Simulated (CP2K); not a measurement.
# BSiPN2H6O (SMILES NP1BO[SiH2]N1), step by step

Aim: a geometry optimisation (GFN0-xTB), then vibrational wavenumbers of BSiPN2H6O. 

Program for the calculation: CP2K 2026.2.

6 further runs of the same task are left out: 6 set aside as unsound or not needed.

## Step 1: Starting point

The species is BSiPN2H6O (12 atoms), meant as a singlet with charge 0. SMILES: `NP1BO[SiH2]N1`. The shape comes from a force field and isn't a relaxed structure. This is one conformer, not always the lowest. The run starts from this shape.

Bond lengths: N1–P2 1.830 Å, P2–B3 1.896 Å, B3–O4 1.506 Å, O4–Si5 1.751 Å, P2–N6 1.814 Å, Si5–N6 1.797 Å, N1–H7 1.062 Å, N1–H8 0.986 Å, B3–H9 1.248 Å, Si5–H10 1.490 Å, Si5–H11 1.429 Å, N6–H12 1.035 Å. Some angles: N1–P2–B3 92.7°, N1–P2–N6 95.7°, B3–P2–N6 92.6°, P2–B3–O4 120.1°, B3–O4–Si5 97.3°, O4–Si5–N6 109.9°, P2–N6–Si5 107.3°, P2–N1–H7 102.6°, P2–N1–H8 106.5°, P2–B3–H9 117.4°.

## Step 2: A geometry optimisation at GFN0-xTB (run 1)

calc.inp reads:

```
&GLOBAL
   PROJECT calc
   RUN_TYPE GEO_OPT
   PRINT_LEVEL LOW
&END GLOBAL
&FORCE_EVAL
   METHOD Quickstep
   &DFT
      &QS
         METHOD XTB
         EPS_DEFAULT 1.0E-10
         &XTB
            GFN_TYPE 0
            CHECK_ATOMIC_CHARGES F
         &END XTB
      &END QS
      &POISSON
         PERIODIC NONE
         POISSON_SOLVER ANALYTIC
      &END POISSON
      &SCF
         SCF_GUESS ATOMIC
         EPS_SCF 1.0E-07
         MAX_SCF 150
         ADDED_MOS 8
         &DIAGONALIZATION
            ALGORITHM STANDARD
         &END DIAGONALIZATION
         &MIXING
            METHOD DIRECT_P_MIXING
            ALPHA 0.4
         &END MIXING
      &END SCF
      &PRINT
         &MOMENTS
            PERIODIC F
            REFERENCE COM
            MAX_MOMENT 1
         &END MOMENTS
         &MULLIKEN OFF
         &END MULLIKEN
         &HIRSHFELD OFF
         &END HIRSHFELD
      &END PRINT
   &END DFT
   &SUBSYS
      &CELL
         ABC 13.6 15.1 14.5
         PERIODIC NONE
      &END CELL
      &COORD
         N     -0.830500    -1.917200     0.028100
         P     -0.961500    -0.349600     0.962400
         B      0.919700    -0.198000     1.148300
         O      1.787200    -0.022400    -0.070200
         Si     0.722900     1.055500    -0.947900
         N     -0.985900     0.727900    -0.497100
         H     -1.795800    -2.010400    -0.405000
         H     -0.705400    -2.631400     0.695600
         H      1.352600     0.342500     2.186100
         H      1.062100     2.444800    -0.528000
         H      0.902700     0.875600    -2.354500
         H     -1.391200     1.627500    -0.183900
      &END COORD
      &TOPOLOGY
         &CENTER_COORDINATES
         &END CENTER_COORDINATES
      &END TOPOLOGY
   &END SUBSYS
&END FORCE_EVAL
&MOTION
   &GEO_OPT
      OPTIMIZER BFGS
      MAX_ITER 100
      MAX_FORCE 1.0E-04
      RMS_FORCE 6.7E-05
   &END GEO_OPT
   &PRINT
      &TRAJECTORY
         &EACH
            GEO_OPT 1
         &END EACH
      &END TRAJECTORY
      &FORCES ON
         &EACH
            GEO_OPT 1
         &END EACH
      &END FORCES
      &RESTART OFF
      &END RESTART
      &RESTART_HISTORY OFF
      &END RESTART_HISTORY
   &END PRINT
&END MOTION
```

Run with:

```console
$ OMP_NUM_THREADS=1 cp2k.psmp -i calc.inp > calc.out 2>&1
```

Log:

```text
CP2K| version string:                                       CP2K version 2026.2
[...]
 GLOBAL| Method name                                                        CP2K
[...]
 GLOBAL| Run type                                                        GEO_OPT
[...]
                             - Atoms:                                         12
[...]
                             - Spherical basis functions:                     46
[...]
 Number of electrons:                                                         34
[...]
 ENERGY| Total FORCE_EVAL ( QS ) energy [hartree]            -17.987392418179830
[...]
 OPT| Step number                                                              0
[...]
 OPT| Total energy [hartree]                                      -17.9873924182
[...]
 OPT| Step number                                                             44
[...]
 OPT| Total energy [hartree]                                      -18.0416776976
[...]
 OPT| Step number                                                             45
[...]
 OPT| Total energy [hartree]                                      -18.0416778843
[...]
 ***                    GEOMETRY OPTIMIZATION COMPLETED                      ***
[...]
 TB_DIPOLE| Moment [Debye]          1.56558995       1.74503258       0.48670652
 TB_DIPOLE| Derivative [a.u.]       0.00000000       0.00000000       0.00000000
 ENERGY| Total FORCE_EVAL ( QS ) energy [hartree]            -18.041677884330273
[...]
```

Run time: 1.7 s. Hardware: 1 thread of AMD EPYC 7R43 (Zen 3), shared host; peak memory 0.18 GiB.

The path in brief:

```
step  energy from the first frame kept (eV)  largest force (eV/Å)
   1                                 0.0000                2.0325
   3                                -0.3582                0.8696
   5                                -0.5939                0.7874
   7                                -0.7552                0.5997
   9                                -0.8248                0.4290
  11                                -0.8542                0.3636
  13                                -0.8659                0.1301
  15                                -0.8708                0.0793
  17                                -0.8764                0.1709
  19                                -0.8833                0.0962
  21                                -0.8872                0.1064
  23                                -0.8897                0.0680
  25                                -0.8908                0.0576
  27                                -0.8917                0.0547
  29                                -0.8924                0.0378
  31                                -0.8927                0.0283
  33                                -0.8928                0.0124
  35                                -0.8928                0.0101
  37                                -0.8929                0.0108
  39                                -0.8929                0.0141
  41                                -0.8930                0.0083
  43                                -0.8930                0.0083
  45                                -0.8930                0.0031
  46                                -0.8930                0.0031
```

After the run. Bond lengths: N1–P2 1.771 Å, P2–B3 1.936 Å, B3–O4 1.354 Å, O4–Si5 1.631 Å, P2–N6 1.732 Å, Si5–N6 1.798 Å, N1–H7 1.016 Å, N1–H8 1.016 Å, B3–H9 1.192 Å, Si5–H10 1.437 Å, Si5–H11 1.438 Å, N6–H12 1.016 Å. Some angles: N1–P2–B3 87.4°, N1–P2–N6 97.6°, B3–P2–N6 87.0°, P2–B3–O4 114.8°, B3–O4–Si5 123.7°, O4–Si5–N6 91.8°, P2–N6–Si5 122.6°, P2–N1–H7 110.8°, P2–N1–H8 111.4°, P2–B3–H9 124.2°.

## Step 3: The harmonic vibrations at GFN0-xTB (run 2)

job.inp reads:

```
&GLOBAL
   PROJECT_NAME job
   RUN_TYPE VIBRATIONAL_ANALYSIS
   PRINT_LEVEL LOW
&END

&FORCE_EVAL
   METHOD Quickstep
   &DFT
      # Quickstep
      &QS
         METHOD XTB
         EPS_DEFAULT 1.0E-10
         &XTB
            GFN_TYPE 0
            CHECK_ATOMIC_CHARGES F
         &END
      &END
      &POISSON
         PERIODIC NONE
         POISSON_SOLVER ANALYTIC
      &END
      &SCF
         SCF_GUESS ATOMIC
         EPS_SCF 1.0E-08
         MAX_SCF 150
         ADDED_MOS 8
         &DIAGONALIZATION
            ALGORITHM STANDARD
         &END
         &MIXING
            METHOD DIRECT_P_MIXING
            ALPHA 0.4
         &END
      &END
      # extra output
      &PRINT
         &MOMENTS
            PERIODIC F
            REFERENCE COM
            MAX_MOMENT 1
         &END
         &MULLIKEN OFF
         &END
         &HIRSHFELD OFF
         &END
      &END
   &END
   # atoms, cell and kinds
   &SUBSYS
      # vacuum box
      &CELL
         ABC 13.4 15.2 14.3
         PERIODIC NONE
      &END
      &COORD
         N      5.899588     5.896256     7.580498
         P      5.815901     7.473810     8.379883
         B      7.747807     7.421964     8.489334
         O      8.390311     8.140218     7.537575
         Si     7.625291     8.965822     6.356899
         N      6.011872     8.457903     6.967865
         H      5.020585     5.679342     7.118526
         H      6.099719     5.153747     8.245101
         H      8.355989     6.800789     9.304192
         H      7.756910    10.394356     6.446996
         H      7.842632     8.427299     5.041322
         H      5.161731     8.853260     6.576441
      &END
      &TOPOLOGY
         &CENTER_COORDINATES
         &END
      &END
   &END
&END

&VIBRATIONAL_ANALYSIS
   DX 0.02
   INTENSITIES T
   NPROC_REP 1
   # extra output
   &PRINT
      &PROGRAM_RUN_INFO ON
      &END
   &END
&END
```

Run with:

```console
$ OMP_NUM_THREADS=1 cp2k.psmp -i job.inp > job.out 2>&1
```

Log:

```text
CP2K| version string:                                       CP2K version 2026.2
[...]
 GLOBAL| Method name                                                        CP2K
[...]
 GLOBAL| Run type                                           VIBRATIONAL_ANALYSIS
[...]
                             - Atoms:                                         12
[...]
                             - Spherical basis functions:                     46
[...]
  Dipole moment [Debye]
    X=    0.00038052 Y=    0.00324692 Z=    0.00512035     Total=     0.00607497
 VIB|
[...]
 VIB|Frequency (cm^-1)  8.5878487193E+01    1.2639689776E+02    1.6164896279E+02
 VIB|IR int (KM/Mole)   6.4837081468E+00    3.8331866363E+01    2.0382823314E+00
[...]
 VIB|Frequency (cm^-1)  2.1585640417E+03    2.1999773727E+03    2.2441093864E+03
 VIB|IR int (KM/Mole)   1.2437246477E+03    8.3327636392E+02    4.8727411069E+02
[...]
 VIB|Frequency (cm^-1)  3.3200788919E+03    3.3326767567E+03    3.3774721851E+03
 VIB|IR int (KM/Mole)   1.5494221678E+01    3.1548524988E+01    1.6117184952E+01
[...]
```

Wall time 2 s (1 thread of AMD EPYC 7R43 (Zen 3), shared host); peak memory 0.18 GiB.

## Step 4: Summary of results

| quantity | value |
| --- | --- |
| run 1, GFN0-xTB: total energy at the end | -18.04168 Eh |
| run 1, GFN0-xTB: dipole moment (from atomic charges alone) | 2.39 D |
| run 1, GFN0-xTB: dispersion energy | -12.02 kJ/mol |
| run 2, GFN0-xTB: lowest harmonic wavenumber | 86 cm⁻¹ |
| run 2, GFN0-xTB: highest harmonic wavenumber | 3377 cm⁻¹ |
| run 2, GFN0-xTB: zero-point energy | 182.4 kJ/mol |

**Reading.** The dipole (run 1, GFN0-xTB) comes from point charges on the atoms alone, without atomic dipoles, so it is partial. The optimisation (run 1, GFN0-xTB) took 45 steps and changed the energy by -1.477 eV. All 30 modes (run 2, GFN0-xTB) are real, so the shape is a minimum at this level.
